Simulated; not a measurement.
# BPt2: further runs on a relaxed guess, part 2 of 3

Aim: for this structure of BPt2, repeat the electronic structure at other levels of theory and measure the bulk modulus from energies at several volumes.

DFT PBE, scalar-relativistic, plane waves, PAW.

### Step 4. Volume × 0.97

input.yaml

```yaml
crystal:
  lattice:
    - [2.8867746917, 0.0, 0.0]
    - [-1.4433873459, 2.500020218, 0.0]
    - [0.0, 0.0, 5.3988615706]
  atoms:
    - { symbol: B, position: [0.6666666667, 0.3333333333, 0.0] }
    - { symbol: Pt, position: [0.3333333333, 0.6666666667, 0.256548] }
    - { symbol: Pt, position: [0.3333333333, 0.6666666667, 0.743452] }
basis:
  ecutwfc: 420
kpoints:
  mp_grid: { grid: [18, 18, 8] }
hamiltonian:
  xc: pbe
scf:
  occupations: { method: gaussian, width: 0.1 }
output:
  forces: true
  stress: true
  eigenvalues: true
relax:
  adjacent_minimum: "off"
  f_tol: 0.01
  max_steps: 30
  cell: { stress_tol: 0.1, fix: [volume] }
```

The run is started by

```sh
$ dft run input.yaml --threads 1 --pin off --max-ram 3072MiB --backend cpu --events-out ev --progress --plain --runs-dir out
```

The program printed:

```text
Warning: RAYON_NUM_THREADS=1 ignored (pool sized by the plan → 1); use --threads N
Engine: dft, aarch64-unknown-linux-gnu
Pseudopotentials: kind: paw
Pseudopotential: B, paw, valence charge 3, recommended cutoff 420 eV (normal), B.paw
Pseudopotential: Pt, paw, valence charge 18, recommended cutoff 420 eV (normal), Pt.paw
Functional definition: PBE
  parameter kappa = 0.804
  parameter beta = 0.06672455060314922
  exchange = pbe_x(kappa = kappa, mu = beta*pi^2/3)
  correlation = pbe_c(beta = beta)
Crystal: 3 atoms, lattice volume = 38.964 Å³
Basis set: ecut = 420 eV, 751 PW (Γ), exchange–correlation on 40×40×80 points (8 copies of the dense FFT grid, shifted against one another)
Bands: 24, of which v1, the nominal top of the filled ones, is band 20 counted from 1 (19 counted from 0)
Symmetry: 12 space group operations
Space group: P-6m2 (ITA 187), of the structure as read, at distance tolerance 3.4e-5 Å
k-points: 185 of 2592 (time reversal used)
Non-local potential: B, projectors of the file, l = 0: 2, l = 1: 2, l = 2: 1
Non-local potential: Pt, projectors of the file, l = 0: 3, l = 1: 2, l = 2: 2, l = 3: 1
PAW form: soft (Blöchl's): semilocal exchange-correlation on the pseudo side does not see the compensation charge
PAW one-centre angular grid: B, 110 points (default); XC on 64 Gauss nodes
PAW one-centre angular grid: Pt, 590 points (default); XC on 64 Gauss nodes
Initial density: superposition of atomic densities (neutral atoms: chi_scale 0, normalization atom), corrected by the library's trained network
Initial wavefunctions: pseudopotential atomic-orbital guess
Functional: x = pbe(κ = 0.804, μ = 0.2195149727645171), c = pbe(β = 0.06672455060314922)
SCF iter   1: F=—  HF=-25202.465115 eV  |F-HF|=—  |Δ(HF+E_count)|=         —  Δρ=1.11e-2  dr2=3.33e-2  ethr=1.77e-3  ⟨swp⟩=6.0  Hψ=18066  notcnv=0
preconditioner: auto → Kerker (q_TF=auto, 2.729 Å⁻¹)  [metal: Δε(μ)=0.005 eV  Ē_g=8.945 eV  σ=0.100 eV  W_gap=0.03  n_scr=10 (ndim 8)  ℏωp=28.5 eV  f_vac=0.000  D(μ)=1.65/eV (n_scr^D=10)]
SCF iter   2: F=—  HF=-25202.462093 eV  |F-HF|=—  |Δ(HF+E_count)|=   3.02e-3  Δρ=5.77e-3  dr2=1.03e-2  ethr=8.53e-5  ⟨swp⟩=1.3  Hψ=6136  notcnv=0
SCF iter   3: F=—  HF=-25202.460668 eV  |F-HF|=—  |Δ(HF+E_count)|=   1.42e-3  Δρ=7.56e-4  dr2=2.43e-4  ethr=2.65e-5  ⟨swp⟩=2.4  Hψ=6397  notcnv=0
SCF iter   4: F=—  HF=-25202.460647 eV  |F-HF|=—  |Δ(HF+E_count)|=   2.14e-5  Δρ=1.43e-4  dr2=1.32e-5  ethr=6.23e-7  ⟨swp⟩=1.5  Hψ=5133  notcnv=0
SCF iter   5: F=—  HF=-25202.460646 eV  |F-HF|=—  |Δ(HF+E_count)|=   4.83e-7  Δρ=4.55e-5  dr2=8.37e-7  ethr=3.39e-8  ⟨swp⟩=2.3  Hψ=6352  notcnv=0
SCF iter   6: F=-25202.460646 eV  HF=-25202.460646 eV  |F-HF|=2.22e-8  |Δ(HF+E_count)|=   1.11e-7  Δρ=1.27e-5  dr2=6.41e-8  ethr=2.56e-10  ⟨swp⟩=6.2  Hψ=18238  notcnv=0
SCF 1 converged in 6 iterations: F = -25202.460646 eV  dr2 = 6.41e-8
relax step   1: F+E_penalty+E_count = -25202.46064646 eV  Δ(F+E_penalty+E_count) = +0.000e0 eV  max|allowed force component| = 2.894e-1 eV/Å  Δτ_max = 0.0000 Å  P = +7.756 GPa  Ω = 38.964 Å³  fix = [volume]  reactions: volume +7.756 GPa  (6 SCF iters, dr2 threshold 1.00e-7 eV, accepted)
Basis set: ecut = 420 eV, 775 PW (Γ), exchange–correlation on 40×40×80 points (8 copies of the dense FFT grid, shifted against one another)
Initial density: handed on by an earlier stage of this run
Initial wavefunctions: those handed on with the density
iter 1 solved again at ethr=6.96e-6 eV; its pass at ethr=3.10e-3 eV (dr2=2.71e-3 eV) is discarded
SCF iter   1: F=—  HF=-25202.463906 eV  |F-HF|=—  |Δ(HF+E_count)|=         —  Δρ=2.77e-3  dr2=3.01e-3  ethr=6.96e-6  ⟨swp⟩=2.4  Hψ=20974  notcnv=0
preconditioner: auto → Kerker (q_TF=auto, 2.729 Å⁻¹)  [metal: Δε(μ)=0.014 eV  Ē_g=8.933 eV  σ=0.100 eV  W_gap=0.08  n_scr=10 (ndim 8)  ℏωp=28.5 eV  f_vac=0.000  D(μ)=1.50/eV (n_scr^D=10)]
SCF iter   2: F=—  HF=-25202.463499 eV  |F-HF|=—  |Δ(HF+E_count)|=   4.06e-4  Δρ=1.50e-3  dr2=1.08e-3  ethr=6.96e-6  ⟨swp⟩=1.0  Hψ=4443  notcnv=0
SCF iter   3: F=—  HF=-25202.463255 eV  |F-HF|=—  |Δ(HF+E_count)|=   2.44e-4  Δρ=2.11e-4  dr2=4.01e-5  ethr=2.77e-6  ⟨swp⟩=1.5  Hψ=4880  notcnv=0
SCF iter   4: F=—  HF=-25202.463239 eV  |F-HF|=—  |Δ(HF+E_count)|=   1.59e-5  Δρ=6.34e-5  dr2=2.96e-6  ethr=1.03e-7  ⟨swp⟩=2.0  Hψ=5305  notcnv=0
iter 5 did not close the SCF: its close was put off for the readings that it lacked (scf_convergence_deferred on its scf_iter line)
SCF iter   5: F=-25202.463238 eV  HF=-25202.463238 eV  |F-HF|=1.08e-7  |Δ(HF+E_count)|=   5.38e-7  Δρ=2.41e-5  dr2=2.39e-7  ethr=7.58e-9  ⟨swp⟩=2.0  Hψ=6403  notcnv=0
SCF iter   6: F=-25202.463238 eV  HF=-25202.463238 eV  |F-HF|=7.53e-9  |Δ(HF+E_count)|=   3.07e-8  Δρ=5.58e-6  dr2=1.99e-8  ethr=6.13e-10  ⟨swp⟩=2.5  Hψ=15431  notcnv=0
SCF 2 converged in 6 iterations: F = -25202.463238 eV  dr2 = 1.99e-8
relax step   2: F+E_penalty+E_count = -25202.46323811 eV  Δ(F+E_penalty+E_count) = -2.592e-3 eV  max|allowed force component| = 1.232e-1 eV/Å  Δτ_max = 0.0113 Å  P = +6.658 GPa  Ω = 38.964 Å³  energy of the carried Pulay correction = -5.251e-18 eV  fix = [volume]  reactions: volume +6.658 GPa  (6 SCF iters, dr2 threshold 3.00e-7 eV, accepted)
iter 1 solved again at ethr=4.66e-7 eV; its pass at ethr=3.10e-3 eV (dr2=1.82e-4 eV) is discarded
SCF iter   1: F=—  HF=-25202.463737 eV  |F-HF|=—  |Δ(HF+E_count)|=         —  Δρ=7.87e-4  dr2=1.94e-4  ethr=4.66e-7  ⟨swp⟩=2.2  Hψ=19367  notcnv=0
preconditioner: auto → Kerker (q_TF=auto, 2.729 Å⁻¹)  [metal: Δε(μ)=0.009 eV  Ē_g=8.926 eV  σ=0.100 eV  W_gap=0.05  n_scr=10 (ndim 8)  ℏωp=28.5 eV  f_vac=0.000  D(μ)=1.54/eV (n_scr^D=10)]
SCF iter   2: F=—  HF=-25202.463709 eV  |F-HF|=—  |Δ(HF+E_count)|=   2.84e-5  Δρ=4.26e-4  dr2=6.85e-5  ethr=4.66e-7  ⟨swp⟩=1.0  Hψ=4441  notcnv=0
SCF iter   3: F=—  HF=-25202.463693 eV  |F-HF|=—  |Δ(HF+E_count)|=   1.57e-5  Δρ=5.25e-5  dr2=2.17e-6  ethr=1.76e-7  ⟨swp⟩=1.7  Hψ=5166  notcnv=0
iter 4 did not close the SCF: its close was put off for the readings that it lacked (scf_convergence_deferred on its scf_iter line)
SCF iter   4: F=-25202.463692 eV  HF=-25202.463692 eV  |F-HF|=7.32e-8  |Δ(HF+E_count)|=   7.16e-7  Δρ=1.30e-5  dr2=1.07e-7  ethr=5.58e-9  ⟨swp⟩=2.1  Hψ=5974  notcnv=0
iter 5 did not close the SCF: its close was put off for the readings that it lacked (scf_convergence_deferred on its scf_iter line)
SCF iter   5: F=-25202.463692 eV  HF=-25202.463692 eV  |F-HF|=4.22e-9  |Δ(HF+E_count)|=   1.83e-8  Δρ=4.12e-6  dr2=8.72e-9  ethr=2.73e-10  ⟨swp⟩=2.1  Hψ=6228  notcnv=0
SCF iter   6: F=-25202.463692 eV  HF=-25202.463692 eV  |F-HF|=2.51e-10  |Δ(HF+E_count)|=  9.28e-10  Δρ=1.06e-6  dr2=6.58e-10  ethr=2.24e-11  ⟨swp⟩=1.5  Hψ=11949  notcnv=0
SCF 3 converged in 6 iterations: F = -25202.463692 eV  dr2 = 6.58e-10
relax step   3: F+E_penalty+E_count = -25202.46369229 eV  Δ(F+E_penalty+E_count) = -4.542e-4 eV  max|allowed force component| = 4.231e-3 eV/Å  Δτ_max = 0.0035 Å  P = +6.939 GPa  Ω = 38.964 Å³  energy of the carried Pulay correction = +1.050e-17 eV  fix = [volume]  reactions: volume +6.939 GPa  (6 SCF iters, dr2 threshold 3.00e-7 eV, accepted)
Initial wavefunctions: pseudopotential atomic-orbital guess (no wavefunctions were taken with the density)
iter 1 solved again at ethr=4.92e-8 eV; its pass at ethr=3.10e-3 eV (dr2=1.92e-5 eV) is discarded
SCF iter   1: F=—  HF=-25202.463708 eV  |F-HF|=—  |Δ(HF+E_count)|=         —  Δρ=5.17e-5  dr2=2.90e-8  ethr=4.92e-8  ⟨swp⟩=3.9  Hψ=29941  notcnv=0
preconditioner: auto → Kerker (q_TF=auto, 2.729 Å⁻¹)  [metal: Δε(μ)=0.008 eV  Ē_g=8.928 eV  σ=0.100 eV  W_gap=0.04  n_scr=10 (ndim 8)  ℏωp=28.5 eV  f_vac=0.000  D(μ)=1.53/eV (n_scr^D=10)]
SCF iter   2: F=—  HF=-25202.463710 eV  |F-HF|=—  |Δ(HF+E_count)|=   1.78e-6  Δρ=2.63e-5  dr2=7.29e-9  ethr=7.43e-11  ⟨swp⟩=2.1  Hψ=7602  notcnv=0
SCF iter   3: F=—  HF=-25202.463711 eV  |F-HF|=—  |Δ(HF+E_count)|=   8.49e-7  Δρ=8.51e-7  dr2=1.26e-10  ethr=1.87e-11  ⟨swp⟩=1.2  Hψ=5052  notcnv=0
iter 4 did not close the SCF: its close was put off for the readings that it lacked (scf_convergence_deferred on its scf_iter line)
SCF iter   4: F=-25202.463711 eV  HF=-25202.463711 eV  |F-HF|=1.82e-11  |Δ(HF+E_count)|=  5.13e-10  Δρ=2.34e-7  dr2=3.77e-11  ethr=1.00e-12  ⟨swp⟩=1.0  Hψ=4443  notcnv=0
iter 5 did not close the SCF: its close was put off for the readings that it lacked (scf_convergence_deferred on its scf_iter line)
SCF iter   5: F=-25202.463711 eV  HF=-25202.463711 eV  |F-HF|=3.64e-12  |Δ(HF+E_count)|=  3.64e-12  Δρ=6.48e-8  dr2=3.42e-12  ethr=1.00e-12  ⟨swp⟩=1.0  Hψ=4440  notcnv=0
iter 6 did not close the SCF: its close was put off for the readings that it lacked (scf_convergence_deferred on its scf_iter line)
SCF iter   6: F=-25202.463711 eV  HF=-25202.463711 eV  |F-HF|=3.64e-12  |Δ(HF+E_count)|=  1.09e-11  Δρ=1.35e-8  dr2=7.59e-14  ethr=1.00e-12  ⟨swp⟩=1.0  Hψ=4440  notcnv=0
iter 7 did not close the SCF: its close was put off for the readings that it lacked (scf_convergence_deferred on its scf_iter line)
SCF iter   7: F=-25202.463711 eV  HF=-25202.463711 eV  |F-HF|=7.28e-12  |Δ(HF+E_count)|=  3.64e-12  Δρ=2.59e-9  dr2=2.10e-15  ethr=1.00e-12  ⟨swp⟩=1.0  Hψ=4440  notcnv=0
SCF iter   8: F=-25202.463711 eV  HF=-25202.463711 eV  |F-HF|=1.46e-11  |Δ(HF+E_count)|=  1.82e-11  Δρ=7.10e-10  dr2=2.60e-16  ethr=1.00e-12  ⟨swp⟩=1.1  Hψ=9651  notcnv=0
SCF 4 converged in 8 iterations: F = -25202.463711 eV  dr2 = 2.60e-16
relax step   4: F+E_penalty+E_count = -25202.46371110 eV  Δ(F+E_penalty+E_count) = -1.880e-5 eV  max|allowed force component| = 4.266e-3 eV/Å  Δτ_max = 0.0000 Å  P = +6.937 GPa  Ω = 38.964 Å³  fix = [volume]  reactions: volume +6.937 GPa  stress off target by 8.25e-2 GPa on what of the cell is left free  SCF on the basis re-selected at this cell (its energy is not comparable with the rows above)  (8 SCF iters)
basis re-selected at this cell: Δ(F+E_penalty+E_count) = -1.880e-5 eV, ΔP = -0.001 GPa vs the last step (what re-selecting the basis moved, of the pressure what is left beyond the Pulay correction that the steps carried, after the strain that the cell walked since its last selection, with what the two solves' SCF thresholds leave and, on support functions, any second-order correction that the steps lacked; it is no measure of the basis error at this ecutwfc). This SCF's stress stands 8.25e-2 GPa from its target on what of the cell is left free (relax.cell.stress_tol is 1.00e-1 GPa) and its largest allowed force component is 4.27e-3 eV/Å (relax.f_tol is 1.00e-2 eV/Å): within both
SCF converged after 8 iterations
Free energy (F): -25202.463711 eV
Harris-Foulkes:  -25202.463711 eV  (|F-HF|=1.46e-11)
Internal energy: -25202.456038 eV  (E = F + TS)
E sigma→0 (E₀):  -25202.459875 eV
Entropy (-TS):   -0.007673 eV (-2.558 meV/atom)
Fermi energy:    19.981138 eV
--- Per-component energies (eV) ---
  E_band       = -356.503300
  E_kinetic    = 1324.424005
  E_local      = -3472.549589  (includes V_loc(G=0)·N_el)
  E_nonlocal   = 409.588518
  E_hartree    = 1303.510424
  E_xc         = -556.785564
  E_vxc        = -645.345078  (∫ρ·V_xc dr)
  E_paw        = -18986.364437  (= ΣΔE_a)
  E_vpaw       = -579.642397  (= ΣTr[D̂ρ^β])
  E_aug_tail   = 0.000392  (compensation charges beyond the density's cutoff)
  E_ewald      = -5224.279787
  E_smearing   = -0.007673  (= −TS)
  E_closure    = 0.000000  (closes the sum)
  Σ components = -25202.463711   (vs F -25202.463711, Δ=0.00e0)
--- Forces (eV/Å), atoms counted from 1 ---
  atom   1  B      0.00000000     0.00000000    -0.00000000
  atom   2  Pt    -0.00000000    -0.00000000     0.00426572
  atom   3  Pt    -0.00000000    -0.00000000    -0.00426572
  max |Σ_I F_I| component: 9.37e-17 eV/Å
--- Stress (GPa, compression-positive) ---
        6.978421       0.000000       0.000000
       -0.000000       6.978421       0.000000
        0.000000       0.000000       6.854660
  P = ⅓ Tr σ = 6.9372 GPa (69.372 kbar)
--- Band table (eV; the first three rows and the last of 185) ---
  k-point 0: bands = ["-78.9097", "-78.8922", "-33.4317", "-33.0832", "-32.9867", "-32.9867", "-32.9566", "-32.9566", "7.7629", "11.8681", "13.5032", "15.2716", "15.2716", "16.0711", "16.3566", "16.3566", "16.6326", "16.6326", "18.7137", "18.7137", "20.5809", "25.9063", "25.9063", "27.4984"]
  k-point 1: bands = ["-78.9092", "-78.8927", "-33.4197", "-33.0958", "-32.9857", "-32.9857", "-32.9576", "-32.9576", "7.8268", "11.7404", "13.5904", "15.2998", "15.2998", "15.9936", "16.3267", "16.3267", "16.6924", "16.6924", "18.6068", "18.6068", "20.6755", "25.9669", "25.9669", "27.2803"]
  k-point 2: bands = ["-78.9076", "-78.8943", "-33.3860", "-33.1307", "-32.9827", "-32.9827", "-32.9606", "-32.9606", "7.9946", "11.4362", "13.8217", "15.3739", "15.3739", "15.7567", "16.2519", "16.2519", "16.8640", "16.8640", "18.3216", "18.3216", "20.9480", "26.1106", "26.1106", "26.7392"]
  k-point 184: bands = ["-78.8902", "-78.8833", "-33.2708", "-33.1772", "-33.1487", "-33.1427", "-33.1398", "-33.1350", "11.4526", "13.0841", "14.1966", "14.4165", "15.3262", "15.4451", "16.4075", "16.4879", "16.6286", "16.8649", "19.8448", "22.7012", "23.1951", "23.3246", "24.0554", "25.8479"]
--- Relaxed structure (3 steps of the walk, 3 accepted, 1 SCFs on fresh bases) ---
  F+E_penalty+E_count = -25202.46371110 eV   max|allowed force component| = 4.266e-3 eV/Å   (the final SCF, on the basis selected at the relaxed cell)
  cell:  # Å, volume = 38.9636 Å³
    - [2.8814520045949665, 2.881429220100222e-11, -9.867154030706159e-20]
    - [-1.440726002322437, 2.4954106357504284, 4.933577015438493e-20]
    - [-1.845360459231075e-19, -8.178843081620665e-34, 5.418825805370113]
  atoms:
    - { symbol: B, position: [0.6666666666666665, 0.33333333333333326, 3.4606553688208144e-35] }
    - { symbol: Pt, position: [0.33333333333333326, 0.6666666666666665, 0.2579939182502322] }
    - { symbol: Pt, position: [0.33333333333333326, 0.6666666666666665, 0.7420060817497676] }
```

Run time: 56 s. Hardware: 1 thread of Arm Neoverse V2, shared host; peak memory 0.45 GiB.

Relaxation path:

| step | energy from step 1 (eV/cell) | largest force component (eV/Å) | pressure (GPa) | volume (Å³) |
| --- | --- | --- | --- | --- |
| 1 | 0.0000 | 0.2894 | 7.76 | 38.96 |
| 2 | -0.0026 | 0.1232 | 6.66 | 38.96 |
| 3 | -0.0030 | 0.0042 | 6.94 | 38.96 |
| 4 | -0.0031 | 0.0043 | 6.94 | 38.96 |

Step 1 is the start. Step 4 repeats the geometry before it on a plane-wave basis chosen anew for that cell, so its energy need not be comparable with the rows above.

|  | before | after | change |
| --- | --- | --- | --- |
| a (Å) | 2.887 | 2.881 | -0.2 % |
| b (Å) | 2.887 | 2.881 | -0.2 % |
| c (Å) | 5.399 | 5.419 | +0.4 % |
| volume (Å³/atom) | 12.99 | 12.99 | 0.0 % |
| shortest distance (Å) | 2.167 | 2.173 | +0.3 % |
| space group (0.01 Å) | P-6m2 | P-6m2 | same |

Forces and stress were held to the start's 12 operations: a distortion of lower symmetry was not tested.

### Step 5. Changing settings: occupations.method methfessel_paxton, n_extra_bands 16

input.yaml

```yaml
crystal:
  lattice:
    - [2.8814520046, 0.0, 0.0]
    - [-1.4407260023, 2.4954106358, 0.0]
    - [0.0, 0.0, 5.4188258054]
  atoms:
    - { symbol: B, position: [0.6666666667, 0.3333333333, 0.0] }
    - { symbol: Pt, position: [0.3333333333, 0.6666666667, 0.2579939183] }
    - { symbol: Pt, position: [0.3333333333, 0.6666666667, 0.7420060817] }
basis:
  ecutwfc: 420
kpoints:
  mp_grid: { grid: [18, 18, 8] }
hamiltonian:
  xc: pbe
scf:
  occupations: { method: methfessel_paxton, width: 0.1 }
  n_extra_bands: 16
output:
  forces: true
  eigenvalues: true
  stress: true
```

The run is started by

```sh
$ dft run input.yaml --threads 1 --pin off --max-ram 3072MiB --backend cpu --events-out ev --progress --plain --runs-dir out
```

The program printed, cut to the lines that bear on the results:

```text
Warning: RAYON_NUM_THREADS=1 ignored (pool sized by the plan → 1); use --threads N
scf.n_extra_bands = 16 over 20 filled bands (N_el = 39.0): the run solves 36 bands
[...]
[... 4 set-up lines as earlier in the session ...]
[...]
Crystal: 3 atoms, lattice volume = 38.964 Å³
[...]
Fermi energy:    19.980163 eV
[...]
--- Forces (eV/Å), atoms counted from 1 ---
  atom   1  B      0.00000000     0.00000000    -0.00000000
  atom   2  Pt     0.00000000    -0.00000000     0.00539661
  atom   3  Pt    -0.00000000    -0.00000000    -0.00539661
[...]
--- Stress (GPa, compression-positive) ---
        6.915292       0.000000      -0.000000
        0.000000       6.915292      -0.000000
       -0.000000      -0.000000       6.981740
  P = ⅓ Tr σ = 6.9374 GPa (69.374 kbar)
--- Band table (eV; the first three rows and the last of 185) ---
[...]
```

It took 16 s on 1 thread of Arm Neoverse V2, shared host; peak memory 0.49 GiB.

| run | ending | energy change | pressure (GPa) | gap (eV) | force (eV/Å) | cycles | time |
| --- | --- | --- | --- | --- | --- | --- | --- |
| step 4 | converged | 0 | 6.9 | 0.00 | 0.00 | - | 56 s |
| variant | converged | +0.1 meV/atom (σ→0) | 6.9 | 0.00 | 0.01 | 6 | 16 s |

Changing the smearing and band count leaves the energy as it was (+0.1 meV/atom).

[end of part 2 of 3]
